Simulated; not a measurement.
# VAs (zincblende): the equilibrium volume, part 2 of 3

At what volume is VAs (zincblende) free of pressure? This structure was made by substitution into a known type, so it needn't be the compound's stable form.

DFT PBE, scalar-relativistic, plane waves, PAW. The steps go on from the part before.

## (5) Next volume: 21.685 Å³/atom

The input, input.yaml:

```yaml
crystal:
  lattice:
    - [0.0, 2.7886043507, 2.7886043507]
    - [2.7886043507, 0.0, 2.7886043507]
    - [2.7886043507, 2.7886043507, 0.0]
  atoms:
    - { symbol: V, position: [0.0, 0.0, 0.0], spin: 1.68 }
    - { symbol: As, position: [0.25, 0.25, 0.25] }
basis:
  ecutwfc: 420
  ecutrho_ratio: 4
kpoints:
  mp_grid: { grid: [12, 12, 12] }
hamiltonian:
  xc: pbe
scf:
  occupations: { method: gaussian, width: 0.05 }
output:
  forces: true
  stress: true
  eigenvalues: true
  populations: true
magnetization:
  spin_polarized: true
```

Command:

```bash
> dft run input.yaml --threads 2 --pin off --max-ram 2662MiB --backend cpu --events-out ev --progress --plain --runs-dir out
```

The program printed:

```text
Warning: RAYON_NUM_THREADS=2 ignored (pool sized by the plan → 2); use --threads N
Engine: dft, aarch64-unknown-linux-gnu
Pseudopotentials: kind: paw
Pseudopotential: V, paw, valence charge 13, recommended cutoff 420 eV (normal), V.paw
Pseudopotential: As, paw, valence charge 15, recommended cutoff 420 eV (normal), As.paw
Functional definition: PBE
  parameter kappa = 0.804
  parameter beta = 0.06672455060314922
  exchange = pbe_x(kappa = kappa, mu = beta*pi^2/3)
  correlation = pbe_c(beta = beta)
Crystal: 2 atoms, lattice volume = 43.370 Å³
Basis set: ecut = 420 eV, 869 PW (Γ), exchange–correlation on 54×54×54 points (8 copies of the dense FFT grid, shifted against one another)
Bands: 19, of which v1, the nominal top of the filled ones, is band 14 counted from 1 (13 counted from 0)
Symmetry: 24 space group operations
Space group: F-43m (ITA 216), of the structure as read, at distance tolerance 3.5e-5 Å
Magnetic group: BNS 216.74 (UNI 1576), of the structure as read, at distance tolerance 3.5e-5 Å
k-points: 72 of 1728 (time reversal used)
Non-local potential: V, projectors of the file, l = 0: 3, l = 1: 2, l = 2: 3, l = 3: 1
Non-local potential: As, projectors of the file, l = 0: 2, l = 1: 2, l = 2: 3, l = 3: 1
PAW form: soft (Blöchl's): semilocal exchange-correlation on the pseudo side does not see the compensation charge
PAW one-centre angular grid: V, 590 points (default); XC on 64 Gauss nodes
PAW one-centre angular grid: As, 590 points (default); XC on 64 Gauss nodes
Initial density: superposition of atomic densities (chi_scale 0.1, normalization cell)
Starting moments: Σ|m| = 1.68 μB on 1 of 2 sites
Initial wavefunctions: pseudopotential atomic-orbital guess
Functional: x = pbe(κ = 0.804, μ = 0.2195149727645171), c = pbe(β = 0.06672455060314922)
SCF iter   1: F=—  HF=-7768.236697 eV  |F-HF|=—  |Δ(HF+E_count)|=         —  Δρ=2.63e-2 (↑2.19e-2 ↓2.63e-2)  dr2=1.10e0  dr2_m=2.70e-2  M=1.714 μB ∫|m|=1.859 μB  β_m=0.30  ethr=3.10e-3  ⟨swp⟩=4.6  Hψ=11045  notcnv=0
Mixer restart at iter 1: flushing history
preconditioner: auto → Kerker (q_TF=auto, 2.536 Å⁻¹)  [metal: Δε(μ)=0.027 eV  Ē_g=6.874 eV  σ=0.050 eV  W_gap=0.28  n_scr=14 (ndim 8)  ℏωp=17.8 eV  f_vac=0.000  D(μ)=3.06/eV (n_scr^D=26)]
spin=Collinear: Kerker preconditioning applied to the charge; magnetization (m = ρ↑ − ρ↓) channel mixes plain (no charge-response kernel on spin).
SCF iter   2: F=—  HF=-7767.965213 eV  |F-HF|=—  |Δ(HF+E_count)|=   2.71e-1  Δρ=2.19e-2 (↑1.95e-2 ↓2.19e-2)  dr2=4.44e-1  dr2_m=8.68e-2  M=1.939 μB ∫|m|=2.139 μB  β_m=0.48  ethr=3.10e-3  ⟨swp⟩=2.0  Hψ=4512  notcnv=0  defer=71
SCF iter   3: F=—  HF=-7768.068132 eV  |F-HF|=—  |Δ(HF+E_count)|=   1.03e-1  Δρ=1.80e-2 (↑1.80e-2 ↓1.10e-2)  dr2=2.34e-1  dr2_m=4.74e-2  M=2.000 μB ∫|m|=2.270 μB  β_m=0.74  ethr=1.59e-3  ⟨swp⟩=2.0  Hψ=3355  notcnv=0  defer=74
SCF iter   4: F=—  HF=-7768.205900 eV  |F-HF|=—  |Δ(HF+E_count)|=         —  Δρ=1.22e-2 (↑1.22e-2 ↓5.61e-3)  dr2=9.07e-2  dr2_m=2.32e-2  M=2.000 μB ∫|m|=2.319 μB  β_m=0.74  ethr=8.37e-4  ⟨swp⟩=2.0  Hψ=4046  notcnv=0  defer=74
Mixer restart at iter 4: flushing history
SCF iter   5: F=—  HF=-7768.231423 eV  |F-HF|=—  |Δ(HF+E_count)|=   2.55e-2  Δρ=3.41e-3 (↑3.41e-3 ↓3.11e-3)  dr2=2.63e-2  dr2_m=6.87e-4  M=2.000 μB ∫|m|=2.326 μB  β_m=0.85  ethr=3.24e-4  ⟨swp⟩=2.3  Hψ=4442  notcnv=0  defer=74
SCF iter   6: F=—  HF=-7768.230410 eV  |F-HF|=—  |Δ(HF+E_count)|=   1.01e-3  Δρ=2.37e-3 (↑2.37e-3 ↓1.50e-3)  dr2=1.02e-2  dr2_m=3.20e-4  M=2.000 μB ∫|m|=2.337 μB  β_m=0.88  ethr=9.40e-5  ⟨swp⟩=3.0  Hψ=5277  notcnv=0  defer=74
SCF iter   7: F=—  HF=-7768.229233 eV  |F-HF|=—  |Δ(HF+E_count)|=   1.18e-3  Δρ=1.11e-3 (↑1.11e-3 ↓7.80e-4)  dr2=2.05e-3  dr2_m=2.66e-5  M=2.000 μB ∫|m|=2.333 μB  β_m=0.86  ethr=3.64e-5  ⟨swp⟩=2.0  Hψ=4822  notcnv=0  defer=74
SCF iter   8: F=—  HF=-7768.229264 eV  |F-HF|=—  |Δ(HF+E_count)|=   3.09e-5  Δρ=3.49e-4 (↑3.49e-4 ↓2.74e-4)  dr2=2.08e-4  dr2_m=2.20e-6  M=2.000 μB ∫|m|=2.334 μB  β_m=0.89  ethr=7.32e-6  ⟨swp⟩=2.0  Hψ=4257  notcnv=0  defer=74
SCF iter   9: F=—  HF=-7768.229326 eV  |F-HF|=—  |Δ(HF+E_count)|=   6.20e-5  Δρ=3.41e-4 (↑3.41e-4 ↓1.35e-4)  dr2=8.85e-5  dr2_m=5.49e-6  M=2.000 μB ∫|m|=2.335 μB  β_m=0.78  ethr=7.43e-7  ⟨swp⟩=2.0  Hψ=4760  notcnv=0  defer=74
SCF iter  10: F=—  HF=-7768.229338 eV  |F-HF|=—  |Δ(HF+E_count)|=   1.25e-5  Δρ=1.37e-4 (↑1.37e-4 ↓7.95e-5)  dr2=2.23e-5  dr2_m=4.29e-7  M=2.000 μB ∫|m|=2.335 μB  β_m=0.89  ethr=3.16e-7  ⟨swp⟩=3.0  Hψ=4683  notcnv=0  defer=74
SCF iter  11: F=—  HF=-7768.229347 eV  |F-HF|=—  |Δ(HF+E_count)|=   9.19e-6  Δρ=1.90e-5 (↑1.90e-5 ↓1.43e-5)  dr2=3.63e-7  dr2_m=1.37e-8  M=2.000 μB ∫|m|=2.335 μB  β_m=0.95  ethr=7.96e-8  ⟨swp⟩=2.0  Hψ=3395  notcnv=0  defer=74
SCF iter  12: F=—  HF=-7768.229348 eV  |F-HF|=—  |Δ(HF+E_count)|=   7.34e-7  Δρ=3.89e-6 (↑3.55e-6 ↓3.89e-6)  dr2=3.20e-8  dr2_m=7.85e-11  M=2.000 μB ∫|m|=2.335 μB  β_m=0.97  ethr=1.30e-9  ⟨swp⟩=2.0  Hψ=3496  notcnv=0  defer=74
SCF iter  13: F=-7768.229348 eV  HF=-7768.229348 eV  |F-HF|=5.19e-9  |Δ(HF+E_count)|=   3.71e-8  Δρ=2.63e-6 (↑2.63e-6 ↓1.53e-6)  dr2=1.21e-8  dr2_m=1.82e-10  M=2.000 μB ∫|m|=2.335 μB  ethr=1.14e-10  ⟨swp⟩=4.5  Hψ=8839  notcnv=0
SCF 1 converged in 13 iterations: F = -7768.229348 eV  dr2 = 1.21e-8
SCF converged after 13 iterations
Magnetization: 2.0000 μB (15.0000 up, 13.0000 down)
Absolute magnetization: 2.3274 μB (∫|ρ↑−ρ↓|, with the PAW one-centre terms)
Spin contamination: 0.0517 ħ² per cell (⟨S²⟩ above its minimum at these occupations)
Per-site moments (μB) at R_I (Å): [(1.7552530728385205, 0.9961884111341293), (-0.11794725586568085, 0.9961884111341293)]
Free energy (F): -7768.229348 eV
Harris-Foulkes:  -7768.229348 eV  (|F-HF|=5.19e-9)
Internal energy: -7768.229195 eV  (E = F + TS)
E sigma→0 (E₀):  -7768.229272 eV
Entropy (-TS):   -0.000153 eV (-0.076 meV/atom)
Fermi energy:    9.432678 eV
--- Per-component energies (eV) ---
  E_band       = -473.695784
  E_kinetic    = 439.395557
  E_local      = -3212.857732  (includes V_loc(G=0)·N_el)
  E_nonlocal   = -712.100096
  E_hartree    = 1612.247222
  E_xc         = -208.687917
  E_vxc        = -243.243935  (∫ρ·V_xc dr)
  E_paw        = -2950.485717  (= ΣΔE_a)
  E_vpaw       = 30.612297  (= ΣTr[D̂ρ^β])
  E_aug_tail   = 0.000268  (compensation charges beyond the density's cutoff)
  E_ewald      = -2735.740781
  E_smearing   = -0.000153  (= −TS)
  E_closure    = -0.000000  (closes the sum)
  Σ components = -7768.229348   (vs F -7768.229348, Δ=0.00e0)
--- Forces (eV/Å), atoms counted from 1 ---
  atom   1  V      0.00000000    -0.00000000     0.00000000
  atom   2  As    -0.00000000     0.00000000     0.00000000
  max |Σ_I F_I| component: 3.46e-16 eV/Å
--- Stress (GPa, compression-positive) ---
        4.419591       0.000000      -0.000000
       -0.000000       4.419591      -0.000000
       -0.000000      -0.000000       4.419591
  P = ⅓ Tr σ = 4.4196 GPa (44.196 kbar)
--- Band table (eV; the first three rows and the last of 144) ---
  k-point 0 ↑: bands = ["-55.2923", "-29.1837", "-29.1837", "-29.1837", "-25.2427", "-25.2427", "-25.2427", "-25.2420", "-25.2420", "-2.0607", "6.8666", "6.8666", "6.8666", "9.0139", "9.0139", "13.0182", "14.1443", "14.1443", "14.1443"]
  k-point 1 ↑: bands = ["-55.2922", "-29.1844", "-29.1838", "-29.1838", "-25.2435", "-25.2433", "-25.2433", "-25.2415", "-25.2415", "-1.9969", "6.7382", "6.8910", "6.8910", "9.0019", "9.0019", "12.8792", "13.9984", "13.9984", "14.0590"]
  k-point 2 ↑: bands = ["-55.2920", "-29.1861", "-29.1839", "-29.1839", "-25.2457", "-25.2443", "-25.2443", "-25.2409", "-25.2409", "-1.8155", "6.4088", "6.9529", "6.9529", "8.9849", "8.9849", "12.1927", "13.6401", "13.6401", "14.2588"]
  k-point 71 ↓: bands = ["-53.3954", "-27.3196", "-27.3138", "-27.3138", "-25.2811", "-25.2735", "-25.2699", "-25.2676", "-25.2619", "-0.6142", "6.3062", "6.7047", "7.7654", "9.6601", "10.6949", "11.5084", "11.6935", "12.6559", "17.2417"]
--- Löwdin populations: 2 sites ---
  site symbol       q [e]    m [muB]
     0      V     12.3262     2.2770
     1     As     15.5857    -0.3238
  spilling = 0.003148 (of n_electrons = 28.000000)
```

It took 7.8 s on 2 threads of Arm Neoverse V2, shared host; peak memory 0.43 GiB.

This gives: volume 21.685 Å³/atom, pressure 4.42 GPa, gap on the mesh 0.09 eV, spin moments in the atoms' spheres V 1.76; As -0.12 μB.

## (6) Next volume: 23.104 Å³/atom

The input, input.yaml:

```yaml
crystal:
  lattice:
    - [0.0, 2.8481658213, 2.8481658213]
    - [2.8481658213, 0.0, 2.8481658213]
    - [2.8481658213, 2.8481658213, 0.0]
  atoms:
    - { symbol: V, position: [0.0, 0.0, 0.0], spin: 1.93 }
    - { symbol: As, position: [0.25, 0.25, 0.25] }
basis:
  ecutwfc: 420
  ecutrho_ratio: 4
kpoints:
  mp_grid: { grid: [12, 12, 12] }
hamiltonian:
  xc: pbe
scf:
  occupations: { method: gaussian, width: 0.05 }
output:
  forces: true
  stress: true
  eigenvalues: true
  populations: true
magnetization:
  spin_polarized: true
```

Command:

```bash
> dft run input.yaml --threads 2 --pin off --max-ram 2662MiB --backend cpu --events-out ev --progress --plain --runs-dir out
```

The program printed:

```text
Warning: RAYON_NUM_THREADS=2 ignored (pool sized by the plan → 2); use --threads N
[... 9 set-up lines as earlier in the session ...]
Crystal: 2 atoms, lattice volume = 46.209 Å³
Basis set: ecut = 420 eV, 893 PW (Γ), exchange–correlation on 54×54×54 points (8 copies of the dense FFT grid, shifted against one another)
Bands: 19, of which v1, the nominal top of the filled ones, is band 14 counted from 1 (13 counted from 0)
[... 1 set-up line as earlier in the session ...]
Space group: F-43m (ITA 216), of the structure as read, at distance tolerance 3.6e-5 Å
Magnetic group: BNS 216.74 (UNI 1576), of the structure as read, at distance tolerance 3.6e-5 Å
k-points: 72 of 1728 (time reversal used)
[... 6 set-up lines as earlier in the session ...]
Starting moments: Σ|m| = 1.93 μB on 1 of 2 sites
[... 2 set-up lines as earlier in the session ...]
SCF iter   1: F=—  HF=-7768.269842 eV  |F-HF|=—  |Δ(HF+E_count)|=         —  Δρ=2.48e-2 (↑2.06e-2 ↓2.48e-2)  dr2=1.04e0  dr2_m=3.57e-2  M=1.982 μB ∫|m|=2.173 μB  β_m=0.30  ethr=3.10e-3  ⟨swp⟩=4.6  Hψ=10986  notcnv=0
Mixer restart at iter 1: flushing history
preconditioner: auto → Kerker (q_TF=auto, 2.510 Å⁻¹)  [metal: Δε(μ)=0.015 eV  Ē_g=6.655 eV  σ=0.050 eV  W_gap=0.17  n_scr=14 (ndim 8)  ℏωp=17.3 eV  f_vac=0.000  D(μ)=1.70/eV (n_scr^D=14)]
spin=Collinear: Kerker preconditioning applied to the charge; magnetization (m = ρ↑ − ρ↓) channel mixes plain (no charge-response kernel on spin).
SCF iter   2: F=—  HF=-7768.059181 eV  |F-HF|=—  |Δ(HF+E_count)|=   2.11e-1  Δρ=1.76e-2 (↑1.57e-2 ↓1.76e-2)  dr2=4.48e-1  dr2_m=3.69e-2  M=2.000 μB ∫|m|=2.250 μB  β_m=0.52  ethr=3.10e-3  ⟨swp⟩=2.0  Hψ=4495  notcnv=0  defer=61
SCF iter   3: F=—  HF=-7768.194253 eV  |F-HF|=—  |Δ(HF+E_count)|=   1.35e-1  Δρ=1.08e-2 (↑1.08e-2 ↓7.11e-3)  dr2=1.67e-1  dr2_m=9.96e-3  M=2.000 μB ∫|m|=2.355 μB  β_m=0.76  ethr=1.60e-3  ⟨swp⟩=2.0  Hψ=3595  notcnv=0  defer=73
SCF iter   4: F=—  HF=-7768.263892 eV  |F-HF|=—  |Δ(HF+E_count)|=         —  Δρ=3.10e-3 (↑3.10e-3 ↓2.69e-3)  dr2=3.09e-2  dr2_m=1.99e-4  M=2.000 μB ∫|m|=2.396 μB  β_m=0.76  ethr=5.96e-4  ⟨swp⟩=2.1  Hψ=4324  notcnv=0  defer=73
Mixer restart at iter 4: flushing history
SCF iter   5: F=—  HF=-7768.259249 eV  |F-HF|=—  |Δ(HF+E_count)|=   4.64e-3  Δρ=2.26e-3 (↑2.26e-3 ↓1.75e-3)  dr2=1.06e-2  dr2_m=2.10e-4  M=2.000 μB ∫|m|=2.391 μB  β_m=0.85  ethr=1.10e-4  ⟨swp⟩=2.0  Hψ=5055  notcnv=0  defer=73
SCF iter   6: F=—  HF=-7768.259552 eV  |F-HF|=—  |Δ(HF+E_count)|=   3.03e-4  Δρ=9.78e-4 (↑9.09e-4 ↓9.78e-4)  dr2=3.33e-3  dr2_m=3.79e-6  M=2.000 μB ∫|m|=2.393 μB  β_m=0.93  ethr=3.79e-5  ⟨swp⟩=2.0  Hψ=4822  notcnv=0  defer=73
SCF iter   7: F=—  HF=-7768.259880 eV  |F-HF|=—  |Δ(HF+E_count)|=   3.28e-4  Δρ=3.19e-4 (↑3.19e-4 ↓3.10e-4)  dr2=2.77e-4  dr2_m=2.99e-6  M=2.000 μB ∫|m|=2.391 μB  β_m=0.95  ethr=1.19e-5  ⟨swp⟩=2.0  Hψ=4004  notcnv=0  defer=73
SCF iter   8: F=—  HF=-7768.260002 eV  |F-HF|=—  |Δ(HF+E_count)|=   1.22e-4  Δρ=1.11e-4 (↑1.11e-4 ↓9.98e-5)  dr2=2.52e-5  dr2_m=2.27e-7  M=2.000 μB ∫|m|=2.391 μB  β_m=0.97  ethr=9.88e-7  ⟨swp⟩=2.0  Hψ=4172  notcnv=0  defer=73
SCF iter   9: F=—  HF=-7768.260024 eV  |F-HF|=—  |Δ(HF+E_count)|=   2.17e-5  Δρ=1.48e-4 (↑1.48e-4 ↓6.65e-5)  dr2=2.30e-5  dr2_m=8.11e-7  M=2.000 μB ∫|m|=2.391 μB  β_m=0.98  ethr=9.01e-8  ⟨swp⟩=2.0  Hψ=4179  notcnv=0  defer=73
SCF iter  10: F=—  HF=-7768.260028 eV  |F-HF|=—  |Δ(HF+E_count)|=   4.30e-6  Δρ=4.11e-5 (↑4.11e-5 ↓1.85e-5)  dr2=1.04e-6  dr2_m=1.19e-7  M=2.000 μB ∫|m|=2.391 μB  β_m=0.99  ethr=8.21e-8  ⟨swp⟩=2.0  Hψ=4605  notcnv=0  defer=73
SCF iter  11: F=—  HF=-7768.260029 eV  |F-HF|=—  |Δ(HF+E_count)|=   9.31e-7  Δρ=1.06e-5 (↑1.06e-5 ↓4.85e-6)  dr2=1.14e-7  dr2_m=6.01e-9  M=2.000 μB ∫|m|=2.391 μB  β_m=0.99  ethr=3.71e-9  ⟨swp⟩=2.6  Hψ=4531  notcnv=0  defer=73
SCF iter  12: F=—  HF=-7768.260029 eV  |F-HF|=—  |Δ(HF+E_count)|=   7.73e-8  Δρ=1.63e-6 (↑1.63e-6 ↓1.32e-6)  dr2=7.42e-9  dr2_m=4.45e-11  M=2.000 μB ∫|m|=2.391 μB  β_m=1.00  ethr=4.09e-10  ⟨swp⟩=2.0  Hψ=3640  notcnv=0  defer=73
SCF iter  13: F=-7768.260029 eV  HF=-7768.260029 eV  |F-HF|=2.09e-10  |Δ(HF+E_count)|=   4.17e-9  Δρ=4.79e-7 (↑4.79e-7 ↓4.75e-7)  dr2=5.73e-10  dr2_m=6.15e-13  M=2.000 μB ∫|m|=2.391 μB  ethr=2.65e-11  ⟨swp⟩=4.3  Hψ=8215  notcnv=0
SCF 1 converged in 13 iterations: F = -7768.260029 eV  dr2 = 5.73e-10
SCF converged after 13 iterations
Magnetization: 2.0000 μB (15.0000 up, 13.0000 down)
Absolute magnetization: 2.3838 μB (∫|ρ↑−ρ↓|, with the PAW one-centre terms)
Spin contamination: 0.0611 ħ² per cell (⟨S²⟩ above its minimum at these occupations)
Per-site moments (μB) at R_I (Å): [(1.8122599879194718, 1.0174658816175026), (-0.1382208905082303, 1.0174658816175026)]
Free energy (F): -7768.260029 eV
Harris-Foulkes:  -7768.260029 eV  (|F-HF|=2.09e-10)
Internal energy: -7768.259768 eV  (E = F + TS)
E sigma→0 (E₀):  -7768.259898 eV
Entropy (-TS):   -0.000261 eV (-0.130 meV/atom)
Fermi energy:    8.541815 eV
--- Per-component energies (eV) ---
  E_band       = -495.828873
  E_kinetic    = 437.176903
  E_local      = -3303.674863  (includes V_loc(G=0)·N_el)
  E_nonlocal   = -712.056428
  E_hartree    = 1647.047584
  E_xc         = -207.767438
  E_vxc        = -242.005131  (∫ρ·V_xc dr)
  E_paw        = -2950.455435  (= ΣΔE_a)
  E_vpaw       = 30.635856  (= ΣTr[D̂ρ^β])
  E_aug_tail   = 0.000276  (compensation charges beyond the density's cutoff)
  E_ewald      = -2678.530367
  E_smearing   = -0.000261  (= −TS)
  E_closure    = 0.000000  (closes the sum)
  Σ components = -7768.260029   (vs F -7768.260029, Δ=0.00e0)
--- Forces (eV/Å), atoms counted from 1 ---
  atom   1  V      0.00000000    -0.00000000     0.00000000
  atom   2  As    -0.00000000     0.00000000    -0.00000000
  max |Σ_I F_I| component: 2.72e-16 eV/Å
--- Stress (GPa, compression-positive) ---
       -0.676082      -0.000000      -0.000000
       -0.000000      -0.676082      -0.000000
       -0.000000       0.000000      -0.676082
  P = ⅓ Tr σ = -0.6761 GPa (-6.761 kbar)
--- Band table (eV; the first three rows and the last of 144) ---
  k-point 0 ↑: bands = ["-56.2030", "-30.0792", "-30.0792", "-30.0792", "-26.0403", "-26.0403", "-26.0403", "-26.0376", "-26.0376", "-2.5991", "6.1908", "6.1908", "6.1908", "8.1670", "8.1670", "11.8804", "12.9469", "12.9469", "12.9469"]
  k-point 1 ↑: bands = ["-56.2029", "-30.0797", "-30.0793", "-30.0793", "-26.0409", "-26.0406", "-26.0406", "-26.0375", "-26.0375", "-2.5413", "6.0677", "6.2127", "6.2127", "8.1573", "8.1573", "11.7350", "12.8133", "12.8133", "12.9070"]
  k-point 2 ↑: bands = ["-56.2028", "-30.0811", "-30.0794", "-30.0794", "-26.0423", "-26.0411", "-26.0411", "-26.0372", "-26.0372", "-2.3773", "5.7522", "6.2685", "6.2685", "8.1446", "8.1446", "11.1042", "12.4828", "12.4828", "13.1174"]
  k-point 71 ↓: bands = ["-54.2643", "-28.1694", "-28.1658", "-28.1653", "-26.0783", "-26.0723", "-26.0706", "-26.0672", "-26.0641", "-1.3510", "5.6871", "5.9642", "6.9967", "8.9467", "9.8799", "10.6614", "10.7887", "11.7007", "16.0937"]
--- Löwdin populations: 2 sites ---
  site symbol       q [e]    m [muB]
     0      V     12.2917     2.3138
     1     As     15.6228    -0.3558
  spilling = 0.003056 (of n_electrons = 28.000000)
```

Run time: 8.1 s. Hardware: 2 threads of Arm Neoverse V2, shared host; peak memory 0.43 GiB.

In short: volume 23.104 Å³/atom, pressure -0.68 GPa, mesh gap 0.08 eV, spin moments in the atoms' spheres V 1.81; As -0.14 μB.

(Continued in part 3 of 3.)
